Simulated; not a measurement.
# B4OsW: one candidate structure, part 2 of 3

Aim: relax B4OsW from this start, BPO4 type (I-4, No. 82), and see where it ends.

DFT PBE, scalar-relativistic, plane waves, PAW.

### 3 Coarse relaxation

Input file input.yaml:

```yaml
crystal:
  lattice:
    - [-2.1436794383, 2.1436794383, 3.2857875046]
    - [2.1436794383, -2.1436794383, 3.2857875046]
    - [2.1436794383, 2.1436794383, -3.2857875046]
  atoms:
    - { symbol: B, position: [0.391, 0.269, 0.398] }
    - { symbol: B, position: [0.731, 0.129, 0.122] }
    - { symbol: B, position: [0.871, 0.993, 0.602] }
    - { symbol: B, position: [0.007, 0.609, 0.878] }
    - { symbol: Os, position: [0.75, 0.25, 0.5] }
    - { symbol: W, position: [0.0, 0.0, 0.0] }
basis:
  ecutwfc: 420
kpoints:
  mp_grid: { grid: [6, 6, 6] }
hamiltonian:
  xc: pbe
scf:
  occupations: { method: gaussian, width: 0.1 }
  lower_state_search: "off"
output:
  forces: true
  stress: true
  eigenvalues: true
relax:
  adjacent_minimum: "off"
  f_tol: 0.04
  max_steps: 70
  cell: { stress_tol: 0.4 }
```

Started as:

```sh
dft run input.yaml --threads 1 --pin off --max-ram 2560MiB --backend cpu --events-out ev --progress --plain --runs-dir out
```

Standard output:

```text
Warning: RAYON_NUM_THREADS=1 ignored (pool sized by the plan → 1); use --threads N
Engine: dft, aarch64-unknown-linux-gnu
Pseudopotentials: kind: paw
Pseudopotential: B, paw, valence charge 3, recommended cutoff 420 eV (normal), B.paw
Pseudopotential: Os, paw, valence charge 16, recommended cutoff 420 eV (normal), Os.paw
Pseudopotential: W, paw, valence charge 14, recommended cutoff 420 eV (normal), W.paw
Functional definition: PBE
  parameter kappa = 0.804
  parameter beta = 0.06672455060314922
  exchange = pbe_x(kappa = kappa, mu = beta*pi^2/3)
  correlation = pbe_c(beta = beta)
Crystal: 6 atoms, lattice volume = 60.398 Å³
Basis set: ecut = 420 eV, 1163 PW (Γ), exchange–correlation on 60×60×60 points (8 copies of the dense FFT grid, shifted against one another)
Bands: 27, of which v1, the nominal top of the filled ones, is band 21 counted from 1 (20 counted from 0)
Symmetry: 4 space group operations
Space group: I-4 (ITA 82), of the structure as read, at distance tolerance 3.9e-5 Å
k-points: 36 of 216 (time reversal used)
Non-local potential: B, projectors of the file, l = 0: 2, l = 1: 2, l = 2: 1
Non-local potential: Os, projectors of the file, l = 0: 3, l = 1: 2, l = 2: 2, l = 3: 1
Non-local potential: W, projectors of the file, l = 0: 3, l = 1: 2, l = 2: 2, l = 3: 1
PAW form: soft (Blöchl's): semilocal exchange-correlation on the pseudo side does not see the compensation charge
PAW one-centre angular grid: B, 110 points (default); XC on 64 Gauss nodes
PAW one-centre angular grid: Os, 590 points (default); XC on 64 Gauss nodes
PAW one-centre angular grid: W, 590 points (default); XC on 64 Gauss nodes
Initial density: superposition of atomic densities (neutral atoms: chi_scale 0, normalization atom), corrected by the library's trained network
Initial wavefunctions: pseudopotential atomic-orbital guess
Functional: x = pbe(κ = 0.804, μ = 0.2195149727645171), c = pbe(β = 0.06672455060314922)
SCF iter   1: F=—  HF=-22333.623407 eV  |F-HF|=—  |Δ(HF+E_count)|=         —  Δρ=3.47e-2  dr2=5.39e-1  ethr=1.77e-3  ⟨swp⟩=6.8  Hψ=5017  notcnv=0  defer=2
preconditioner: auto → LDOS  [metal: Δε(μ)=0.055 eV  Ē_g=9.775 eV  σ=0.100 eV  W_gap=0.30  n_scr=14 (ndim 8)  ℏωp=24.4 eV  f_vac=0.040  D(μ)=2.88/eV (n_scr^D=26)  β→1.0]
SCF iter   2: F=—  HF=-22333.501261 eV  |F-HF|=—  |Δ(HF+E_count)|=   1.22e-1  Δρ=8.48e-3  dr2=2.39e-2  ethr=1.28e-3  ⟨swp⟩=2.3  Hψ=1903  notcnv=0  defer=48
SCF iter   3: F=—  HF=-22333.510200 eV  |F-HF|=—  |Δ(HF+E_count)|=   8.94e-3  Δρ=2.27e-3  dr2=2.48e-3  ethr=5.70e-5  ⟨swp⟩=2.0  Hψ=1661  notcnv=0  defer=48
SCF iter   4: F=—  HF=-22333.510040 eV  |F-HF|=—  |Δ(HF+E_count)|=   1.60e-4  Δρ=4.01e-4  dr2=8.60e-5  ethr=5.90e-6  ⟨swp⟩=2.0  Hψ=1423  notcnv=0  defer=48
SCF iter   5: F=—  HF=-22333.510060 eV  |F-HF|=—  |Δ(HF+E_count)|=   2.00e-5  Δρ=9.86e-5  dr2=7.03e-6  ethr=2.05e-7  ⟨swp⟩=2.3  Hψ=1615  notcnv=0  defer=48
SCF iter   6: F=—  HF=-22333.510060 eV  |F-HF|=—  |Δ(HF+E_count)|=   7.22e-7  Δρ=2.51e-5  dr2=4.18e-7  ethr=1.67e-8  ⟨swp⟩=2.2  Hψ=1590  notcnv=0  defer=48
SCF iter   7: F=-22333.510060 eV  HF=-22333.510060 eV  |F-HF|=1.16e-9  |Δ(HF+E_count)|=   6.90e-9  Δρ=4.93e-6  dr2=1.12e-8  ethr=2.38e-10  ⟨swp⟩=12.5  Hψ=4974  notcnv=0
SCF 1 converged in 7 iterations: F = -22333.510060 eV  dr2 = 1.12e-8
relax step   1: F+E_penalty+E_count = -22333.51005959 eV  Δ(F+E_penalty+E_count) = +0.000e0 eV  max|allowed force component| = 2.384e1 eV/Å  Δτ_max = 0.0000 Å  P = +335.865 GPa  Ω = 60.398 Å³  (7 SCF iters, dr2 threshold 1.00e-7 eV, accepted)
Crystal: 6 atoms, lattice volume = 69.364 Å³
Basis set: ecut = 420 eV, 1339 PW (Γ), exchange–correlation on 60×60×60 points (8 copies of the dense FFT grid, shifted against one another)
Initial density: handed on by an earlier stage of this run
Initial wavefunctions: those handed on with the density
SCF iter   1: F=—  HF=-22356.337721 eV  |F-HF|=—  |Δ(HF+E_count)|=         —  Δρ=4.82e-2  dr2=2.81e0  ethr=3.10e-3  ⟨swp⟩=7.6  Hψ=4771  notcnv=0  defer=1
preconditioner: auto → LDOS  [metal: Δε(μ)=0.081 eV  Ē_g=8.189 eV  σ=0.100 eV  W_gap=0.42  n_scr=14 (ndim 8)  ℏωp=22.7 eV  f_vac=0.063  D(μ)=1.13/eV (n_scr^D=8)  β→1.0]
SCF iter   2: F=—  HF=-22355.999973 eV  |F-HF|=—  |Δ(HF+E_count)|=   3.38e-1  Δρ=3.87e-2  dr2=1.61e0  ethr=3.10e-3  ⟨swp⟩=3.0  Hψ=2273  notcnv=0  defer=47
SCF iter   3: F=—  HF=-22355.560338 eV  |F-HF|=—  |Δ(HF+E_count)|=   4.40e-1  Δρ=3.47e-3  dr2=9.73e-3  ethr=3.10e-3  ⟨swp⟩=2.8  Hψ=1857  notcnv=0  defer=46
SCF iter   4: F=—  HF=-22355.561926 eV  |F-HF|=—  |Δ(HF+E_count)|=   1.59e-3  Δρ=8.13e-4  dr2=4.06e-4  ethr=2.32e-5  ⟨swp⟩=2.0  Hψ=1470  notcnv=0  defer=46
SCF iter   5: F=—  HF=-22355.561936 eV  |F-HF|=—  |Δ(HF+E_count)|=   9.20e-6  Δρ=1.61e-4  dr2=1.15e-5  ethr=9.67e-7  ⟨swp⟩=2.0  Hψ=1427  notcnv=0  defer=46
SCF iter   6: F=—  HF=-22355.561943 eV  |F-HF|=—  |Δ(HF+E_count)|=   7.53e-6  Δρ=4.31e-5  dr2=1.77e-6  ethr=1.43e-9  ⟨swp⟩=13.0  Hψ=5393  notcnv=0
SCF iter   7: F=-22355.561943 eV  HF=-22355.561943 eV  |F-HF|=1.97e-9  |Δ(HF+E_count)|=   2.21e-7  Δρ=9.26e-6  dr2=5.22e-8  ethr=1.43e-9  ⟨swp⟩=6.1  Hψ=4215  notcnv=0
SCF 2 converged in 7 iterations: F = -22355.561943 eV  dr2 = 5.22e-8
relax step   2: F+E_penalty+E_count = -22355.56194297 eV  Δ(F+E_penalty+E_count) = -2.205e1 eV  max|allowed force component| = 1.694e1 eV/Å  Δτ_max = 0.0828 Å  P = +200.462 GPa  Ω = 69.364 Å³  energy of the carried Pulay correction = -1.513e-2 eV  (7 SCF iters, dr2 threshold 6.00e-7 eV, accepted)
Crystal: 6 atoms, lattice volume = 79.335 Å³
Basis set: ecut = 420 eV, 1549 PW (Γ), exchange–correlation on 60×60×60 points (8 copies of the dense FFT grid, shifted against one another)
SCF iter   1: F=—  HF=-22375.312342 eV  |F-HF|=—  |Δ(HF+E_count)|=         —  Δρ=6.29e-2  dr2=6.16e0  ethr=3.10e-3  ⟨swp⟩=6.5  Hψ=4590  notcnv=0
preconditioner: auto → LDOS  [metal: Δε(μ)=0.051 eV  Ē_g=6.921 eV  σ=0.100 eV  W_gap=0.28  n_scr=14 (ndim 8)  ℏωp=21.3 eV  f_vac=0.021  D(μ)=2.61/eV (n_scr^D=14)  β→1.0]
SCF iter   2: F=—  HF=-22373.946691 eV  |F-HF|=—  |Δ(HF+E_count)|=    1.37e0  Δρ=3.18e-2  dr2=8.82e-1  ethr=3.10e-3  ⟨swp⟩=3.2  Hψ=2244  notcnv=0  defer=44
SCF iter   3: F=—  HF=-22373.820784 eV  |F-HF|=—  |Δ(HF+E_count)|=   1.26e-1  Δρ=3.93e-3  dr2=1.62e-2  ethr=2.10e-3  ⟨swp⟩=2.1  Hψ=1512  notcnv=0  defer=45
SCF iter   4: F=—  HF=-22373.822826 eV  |F-HF|=—  |Δ(HF+E_count)|=   2.04e-3  Δρ=2.05e-3  dr2=4.57e-3  ethr=3.85e-5  ⟨swp⟩=2.0  Hψ=1483  notcnv=0  defer=45
SCF iter   5: F=—  HF=-22373.821696 eV  |F-HF|=—  |Δ(HF+E_count)|=   1.13e-3  Δρ=2.39e-4  dr2=4.50e-5  ethr=1.09e-5  ⟨swp⟩=2.0  Hψ=1368  notcnv=0  defer=45
SCF iter   6: F=—  HF=-22373.821721 eV  |F-HF|=—  |Δ(HF+E_count)|=   2.44e-5  Δρ=6.78e-5  dr2=3.87e-6  ethr=1.07e-7  ⟨swp⟩=2.0  Hψ=1465  notcnv=0  defer=45
SCF iter   7: F=-22373.821722 eV  HF=-22373.821722 eV  |F-HF|=5.04e-8  |Δ(HF+E_count)|=   1.80e-6  Δρ=1.58e-5  dr2=2.51e-7  ethr=1.43e-9  ⟨swp⟩=11.2  Hψ=4872  notcnv=0
SCF 3 converged in 7 iterations: F = -22373.821722 eV  dr2 = 2.51e-7
relax step   3: F+E_penalty+E_count = -22373.82172226 eV  Δ(F+E_penalty+E_count) = -1.826e1 eV  max|allowed force component| = 9.409e0 eV/Å  Δτ_max = 0.1683 Å  P = +88.346 GPa  Ω = 79.335 Å³  energy of the carried Pulay correction = -2.969e-2 eV  (7 SCF iters, dr2 threshold 6.00e-7 eV, accepted)
[... from here on, the SCF cycles and remarks between the steps are left out ...]
relax step   4: F+E_penalty+E_count = -22381.63524139 eV  Δ(F+E_penalty+E_count) = -7.814e0 eV  max|allowed force component| = 3.390e0 eV/Å  Δτ_max = 0.1947 Å  P = +22.808 GPa  Ω = 85.685 Å³  energy of the carried Pulay correction = -3.795e-2 eV  (8 SCF iters, dr2 threshold 6.00e-7 eV, accepted)
relax step   5: F+E_penalty+E_count = -22383.59469681 eV  Δ(F+E_penalty+E_count) = -1.959e0 eV  max|allowed force component| = 1.094e0 eV/Å  Δτ_max = 0.1411 Å  P = -4.392 GPa  Ω = 85.618 Å³  energy of the carried Pulay correction = -3.786e-2 eV  (7 SCF iters, dr2 threshold 6.00e-7 eV, accepted)
relax step   6: F+E_penalty+E_count = -22384.60773829 eV  Δ(F+E_penalty+E_count) = -1.013e0 eV  max|allowed force component| = 9.296e-1 eV/Å  Δτ_max = 0.0896 Å  P = -14.499 GPa  Ω = 82.808 Å³  energy of the carried Pulay correction = -3.429e-2 eV  (6 SCF iters, dr2 threshold 6.00e-7 eV, accepted)
relax step   7: F+E_penalty+E_count = -22385.71167980 eV  Δ(F+E_penalty+E_count) = -1.104e0 eV  max|allowed force component| = 1.014e0 eV/Å  Δτ_max = 0.0740 Å  P = -20.784 GPa  Ω = 79.443 Å³  energy of the carried Pulay correction = -2.984e-2 eV  (6 SCF iters, dr2 threshold 6.00e-7 eV, accepted)
relax step   8: F+E_penalty+E_count = -22387.04383831 eV  Δ(F+E_penalty+E_count) = -1.332e0 eV  max|allowed force component| = 1.009e0 eV/Å  Δτ_max = 0.0685 Å  P = -22.732 GPa  Ω = 74.886 Å³  energy of the carried Pulay correction = -2.345e-2 eV  (6 SCF iters, dr2 threshold 6.00e-7 eV, accepted)
relax step   9: F+E_penalty+E_count = -22388.48382650 eV  Δ(F+E_penalty+E_count) = -1.440e0 eV  max|allowed force component| = 9.224e-1 eV/Å  Δτ_max = 0.0627 Å  P = -19.825 GPa  Ω = 69.709 Å³  energy of the carried Pulay correction = -1.567e-2 eV  (6 SCF iters, dr2 threshold 6.00e-7 eV, accepted)
relax step  10: F+E_penalty+E_count = -22389.78055623 eV  Δ(F+E_penalty+E_count) = -1.297e0 eV  max|allowed force component| = 8.780e-1 eV/Å  Δτ_max = 0.0673 Å  P = -13.407 GPa  Ω = 64.767 Å³  energy of the carried Pulay correction = -7.641e-3 eV  (6 SCF iters, dr2 threshold 6.00e-7 eV, accepted)
relax step  11: F+E_penalty+E_count = -22390.78345908 eV  Δ(F+E_penalty+E_count) = -1.003e0 eV  max|allowed force component| = 1.035e0 eV/Å  Δτ_max = 0.0819 Å  P = -2.832 GPa  Ω = 60.327 Å³  energy of the carried Pulay correction = +1.281e-4 eV  (6 SCF iters, dr2 threshold 6.00e-7 eV, accepted)
relax step  12: F+E_penalty+E_count = -22391.42534840 eV  Δ(F+E_penalty+E_count) = -6.419e-1 eV  max|allowed force component| = 3.849e-1 eV/Å  Δτ_max = 0.1712 Å  P = -4.637 GPa  Ω = 60.543 Å³  energy of the carried Pulay correction = -2.628e-4 eV  (6 SCF iters, dr2 threshold 6.00e-7 eV, accepted)
relax step  13: F+E_penalty+E_count = -22391.59423753 eV  Δ(F+E_penalty+E_count) = -1.689e-1 eV  max|allowed force component| = 2.844e-1 eV/Å  Δτ_max = 0.2000 Å  P = +0.741 GPa  Ω = 59.234 Å³  energy of the carried Pulay correction = +2.129e-3 eV  (6 SCF iters, dr2 threshold 6.00e-7 eV, accepted)
relax step  14: F+E_penalty+E_count = -22391.61265446 eV  Δ(F+E_penalty+E_count) = -1.842e-2 eV  max|allowed force component| = 2.976e-1 eV/Å  Δτ_max = 0.1310 Å  P = -4.471 GPa  Ω = 59.031 Å³  energy of the carried Pulay correction = +2.503e-3 eV  (6 SCF iters, dr2 threshold 6.00e-7 eV, accepted)
relax step  15: F+E_penalty+E_count = -22391.64836152 eV  Δ(F+E_penalty+E_count) = -3.571e-2 eV  max|allowed force component| = 3.456e-2 eV/Å  Δτ_max = 0.0707 Å  P = +0.633 GPa  Ω = 58.646 Å³  energy of the carried Pulay correction = +3.221e-3 eV  (6 SCF iters, dr2 threshold 6.00e-7 eV, accepted)
relax step  16: F+E_penalty+E_count = -22391.65341507 eV  Δ(F+E_penalty+E_count) = -5.054e-3 eV  max|allowed force component| = 1.241e-2 eV/Å  Δτ_max = 0.0621 Å  P = +0.165 GPa  Ω = 58.600 Å³  energy of the carried Pulay correction = +3.306e-3 eV  (6 SCF iters, dr2 threshold 6.00e-7 eV, accepted)
relax step  17: F+E_penalty+E_count = -22391.82129529 eV  Δ(F+E_penalty+E_count) = -1.679e-1 eV  max|allowed force component| = 9.544e-3 eV/Å  Δτ_max = 0.0000 Å  P = +3.143 GPa  Ω = 58.600 Å³  stress off target by 4.77e0 GPa  SCF on the basis re-selected at this cell (its energy is not comparable with the rows above)  (6 SCF iters)
relax step  18: F+E_penalty+E_count = -22391.83922030 eV  Δ(F+E_penalty+E_count) = -1.793e-2 eV  max|allowed force component| = 7.512e-2 eV/Å  Δτ_max = 0.0735 Å  P = +0.151 GPa  Ω = 58.916 Å³  energy of the carried Pulay correction = -4.758e-4 eV  (6 SCF iters, dr2 threshold 6.00e-7 eV, accepted)
relax step  19: F+E_penalty+E_count = -22391.84046137 eV  Δ(F+E_penalty+E_count) = -1.241e-3 eV  max|allowed force component| = 3.398e-2 eV/Å  Δτ_max = 0.0333 Å  P = -0.456 GPa  Ω = 59.038 Å³  energy of the carried Pulay correction = -6.243e-4 eV  (6 SCF iters, dr2 threshold 3.53e-7 eV, accepted)
relax step  20: F+E_penalty+E_count = -22391.84107902 eV  Δ(F+E_penalty+E_count) = -6.176e-4 eV  max|allowed force component| = 2.619e-3 eV/Å  Δτ_max = 0.0175 Å  P = +0.049 GPa  Ω = 58.945 Å³  energy of the carried Pulay correction = -5.114e-4 eV  (6 SCF iters, dr2 threshold 6.00e-7 eV, accepted)
iter 1 solved again at ethr=4.91e-8 eV; its pass at ethr=3.10e-3 eV (dr2=2.06e-5 eV) is discarded
SCF iter   1: F=—  HF=-22391.841695 eV  |F-HF|=—  |Δ(HF+E_count)|=         —  Δρ=1.33e-4  dr2=3.94e-7  ethr=4.91e-8  ⟨swp⟩=3.8  Hψ=7000  notcnv=0
preconditioner: auto → Kerker (q_TF=auto, 2.578 Å⁻¹)  [metal: Δε(μ)=0.036 eV  Ē_g=8.200 eV  σ=0.100 eV  W_gap=0.19  n_scr=16 (ndim 8)  ℏωp=24.7 eV  f_vac=0.000  D(μ)=3.25/eV (n_scr^D=34)]
SCF iter   2: F=—  HF=-22391.841718 eV  |F-HF|=—  |Δ(HF+E_count)|=   2.24e-5  Δρ=6.82e-5  dr2=1.07e-7  ethr=9.38e-10  ⟨swp⟩=2.1  Hψ=1361  notcnv=0
iter 3 did not close the SCF: its close was put off for the readings that it lacked (scf_convergence_deferred on its scf_iter line)
SCF iter   3: F=-22391.841724 eV  HF=-22391.841724 eV  |F-HF|=4.00e-10  |Δ(HF+E_count)|=   6.48e-6  Δρ=1.54e-6  dr2=4.51e-10  ethr=2.55e-10  ⟨swp⟩=2.5  Hψ=1602  notcnv=0
iter 4 did not close the SCF: its close was put off for the readings that it lacked (scf_convergence_deferred on its scf_iter line)
SCF iter   4: F=-22391.841724 eV  HF=-22391.841724 eV  |F-HF|=2.91e-11  |Δ(HF+E_count)|=  4.58e-10  Δρ=2.49e-7  dr2=3.45e-11  ethr=1.07e-12  ⟨swp⟩=2.3  Hψ=1537  notcnv=0
iter 5 did not close the SCF: its close was put off for the readings that it lacked (scf_convergence_deferred on its scf_iter line)
SCF iter   5: F=-22391.841724 eV  HF=-22391.841724 eV  |F-HF|=3.64e-12  |Δ(HF+E_count)|=  2.18e-11  Δρ=8.18e-8  dr2=6.28e-12  ethr=1.00e-12  ⟨swp⟩=1.0  Hψ=972  notcnv=0
iter 6 did not close the SCF: its close was put off for the readings that it lacked (scf_convergence_deferred on its scf_iter line)
SCF iter   6: F=-22391.841724 eV  HF=-22391.841724 eV  |F-HF|=3.64e-12  |Δ(HF+E_count)|=  7.28e-12  Δρ=2.22e-8  dr2=4.28e-13  ethr=1.00e-12  ⟨swp⟩=1.0  Hψ=972  notcnv=0
SCF iter   7: F=-22391.841724 eV  HF=-22391.841724 eV  |F-HF|=0.00e0  |Δ(HF+E_count)|=  3.64e-12  Δρ=3.62e-9  dr2=9.90e-15  ethr=1.00e-12  ⟨swp⟩=1.1  Hψ=2129  notcnv=0
SCF 21 converged in 7 iterations: F = -22391.841724 eV  dr2 = 9.90e-15
relax step  21: F+E_penalty+E_count = -22391.84172412 eV  Δ(F+E_penalty+E_count) = -6.451e-4 eV  max|allowed force component| = 2.649e-3 eV/Å  Δτ_max = 0.0000 Å  P = +0.055 GPa  Ω = 58.945 Å³  stress off target by 6.50e-2 GPa  SCF on the basis re-selected at this cell (its energy is not comparable with the rows above)  (7 SCF iters)
basis re-selected at this cell: Δ(F+E_penalty+E_count) = -6.451e-4 eV, ΔP = +0.006 GPa vs the last step (what re-selecting the basis moved, of the pressure what is left beyond the Pulay correction that the steps carried, after the strain that the cell walked since its last selection, with what the two solves' SCF thresholds leave and, on support functions, any second-order correction that the steps lacked; it is no measure of the basis error at this ecutwfc). This SCF's stress stands 6.50e-2 GPa from its target on what of the cell is left free (relax.cell.stress_tol is 4.00e-1 GPa) and its largest allowed force component is 2.65e-3 eV/Å (relax.f_tol is 4.00e-2 eV/Å): within both
SCF converged after 7 iterations
Free energy (F): -22391.841724 eV
Harris-Foulkes:  -22391.841724 eV  (|F-HF|=0.00e0)
Internal energy: -22391.825451 eV  (E = F + TS)
E sigma→0 (E₀):  -22391.833588 eV
Entropy (-TS):   -0.016273 eV (-2.712 meV/atom)
Fermi energy:    17.133220 eV
--- Per-component energies (eV) ---
  E_band       = -244.475926
  E_kinetic    = 1207.069685
  E_local      = -2180.923890  (includes V_loc(G=0)·N_el)
  E_nonlocal   = 43.884550
  E_hartree    = 853.644929
  E_xc         = -662.816288
  E_vxc        = -676.279849  (∫ρ·V_xc dr)
  E_paw        = -17888.742649  (= ΣΔE_a)
  E_vpaw       = -345.516138  (= ΣTr[D̂ρ^β])
  E_aug_tail   = -0.000140  (compensation charges beyond the density's cutoff)
  E_ewald      = -3763.941648
  E_smearing   = -0.016273  (= −TS)
  E_closure    = 0.000000  (closes the sum)
  Σ components = -22391.841724   (vs F -22391.841724, Δ=0.00e0)
--- Forces (eV/Å), atoms counted from 1 ---
  atom   1  B     -0.00018698    -0.00205581     0.00264907
  atom   2  B     -0.00205581     0.00018698    -0.00264907
  atom   3  B      0.00018698     0.00205581     0.00264907
  atom   4  B      0.00205581    -0.00018698    -0.00264907
  atom   5  Os    -0.00000000     0.00000000     0.00000000
  atom   6  W      0.00000000    -0.00000000     0.00000000
  max |Σ_I F_I| component: 1.80e-16 eV/Å
--- Stress (GPa, compression-positive) ---
        0.065046      -0.000000      -0.000000
        0.000000       0.065046      -0.000000
       -0.000000      -0.000000       0.033596
  P = ⅓ Tr σ = 0.0546 GPa (0.546 kbar)
--- Band table (eV; the first three rows and the last of 36) ---
  k-point 0: bands = ["-69.4967", "-56.6615", "-29.0168", "-28.8995", "-28.8995", "-21.1579", "-21.1579", "-20.9286", "3.0161", "8.7468", "9.8267", "10.5237", "10.5237", "11.8253", "11.8253", "11.9949", "14.3589", "14.8550", "14.8550", "16.0101", "16.0218", "17.9623", "18.7461", "20.5945", "20.5945", "22.9225", "23.0586"]
  k-point 1: bands = ["-69.4967", "-56.6615", "-29.0175", "-28.8997", "-28.8991", "-21.1619", "-21.1587", "-20.9278", "3.2945", "8.3312", "9.3318", "10.5851", "11.4185", "11.8926", "11.9827", "12.1809", "13.7515", "13.8762", "15.2560", "15.9798", "16.3920", "17.7300", "18.7522", "20.4848", "20.5521", "22.2299", "22.6760"]
  k-point 2: bands = ["-69.4967", "-56.6616", "-29.0190", "-28.9000", "-28.8983", "-21.1698", "-21.1604", "-20.9263", "4.0129", "7.3036", "9.7320", "10.6530", "10.7621", "12.2020", "12.2088", "12.5872", "13.6204", "13.6399", "14.5290", "16.2313", "16.4704", "17.8329", "18.8130", "20.3931", "20.5592", "21.3185", "22.3866"]
  k-point 35: bands = ["-69.4966", "-56.6616", "-29.0191", "-28.9059", "-28.9059", "-21.1597", "-21.1597", "-20.9314", "4.9515", "8.7895", "8.7895", "9.2587", "10.3666", "12.0289", "13.4494", "13.4910", "13.7245", "13.7245", "14.0673", "14.0673", "16.6388", "16.8461", "18.7775", "19.8050", "20.2155", "20.2155", "21.3471"]
--- Relaxed structure (19 steps of the walk, 19 accepted, 2 SCFs on fresh bases) ---
  F+E_penalty+E_count = -22391.84172412 eV   max|allowed force component| = 2.649e-3 eV/Å   (the final SCF, on the basis selected at the relaxed cell)
  cell:  # Å, volume = 58.9452 Å³
    - [-2.6010181902813994, 2.6010181902813994, 2.178219957321565]
    - [2.6010181902813994, -2.6010181902813994, 2.178219957321565]
    - [2.6010181902813994, 2.6010181902813994, -2.178219957321565]
  atoms:
    - { symbol: B, position: [0.41947347498346155, 0.5741641788771668, 0.502488202100612] }
    - { symbol: B, position: [0.42583582112283336, -0.0716759767765548, -0.154690703893705] }
    - { symbol: B, position: [1.0716759767765547, 0.9169852728828496, 0.49751179789938815] }
    - { symbol: B, position: [0.08301472711715047, 0.5805265250165386, 1.154690703893705] }
    - { symbol: Os, position: [0.7500000000000001, 0.24999999999999997, 0.5000000000000001] }
    - { symbol: W, position: [6.130138955702065e-20, 8.5366958286658625e-19, 2.410822375388664e-18] }
```

It took 2 min on 1 thread of Arm Neoverse V2, shared host; peak memory 0.4 GiB.

The steps of the relaxation:

```csv
step,energy from step 1 (eV/cell),largest force component (eV/Å),pressure (GPa),volume (Å³)
1,0.0000,23.8374,335.87,60.40
2,-22.0519,16.9391,200.46,69.36
3,-40.3117,9.4094,88.35,79.34
4,-48.1252,3.3901,22.81,85.68
5,-50.0846,1.0944,-4.39,85.62
6,-51.0977,0.9296,-14.50,82.81
7,-52.2016,1.0136,-20.78,79.44
8,-53.5338,1.0090,-22.73,74.89
9,-54.9738,0.9224,-19.82,69.71
10,-56.2705,0.8780,-13.41,64.77
11,-57.2734,1.0352,-2.83,60.33
12,-57.9153,0.3849,-4.64,60.54
13,-58.0842,0.2844,0.74,59.23
14,-58.1026,0.2976,-4.47,59.03
15,-58.1383,0.0346,0.63,58.65
16,-58.1434,0.0124,0.16,58.60
17,-58.3112,0.0095,3.14,58.60
18,-58.3292,0.0751,0.15,58.92
19,-58.3304,0.0340,-0.46,59.04
20,-58.3310,0.0026,0.05,58.95
21,-58.3317,0.0026,0.05,58.95
```

Step 1 is the start. Steps 17, 21 each repeat the geometry before them on a plane-wave basis chosen anew, so the energy can jump there without any move.

Lengths and angles in the start's conventional setting:

|  | before | after | change |
| --- | --- | --- | --- |
| a (Å) | 4.287 | 5.202 | +21.3 % |
| b (Å) | 4.287 | 5.202 | +21.3 % |
| c (Å) | 6.572 | 4.356 | -33.7 % |
| volume (Å³/atom) | 10.07 | 9.82 | -2.4 % |
| shortest distance (Å) | 1.421 | 1.797 | +26.4 % |
| space group (0.01 Å) | I-4 | I-4 | same |

The run keeps the 4 symmetry operations of the start, so it could not have lowered the symmetry.

(Part 2 of 3 ends here.)
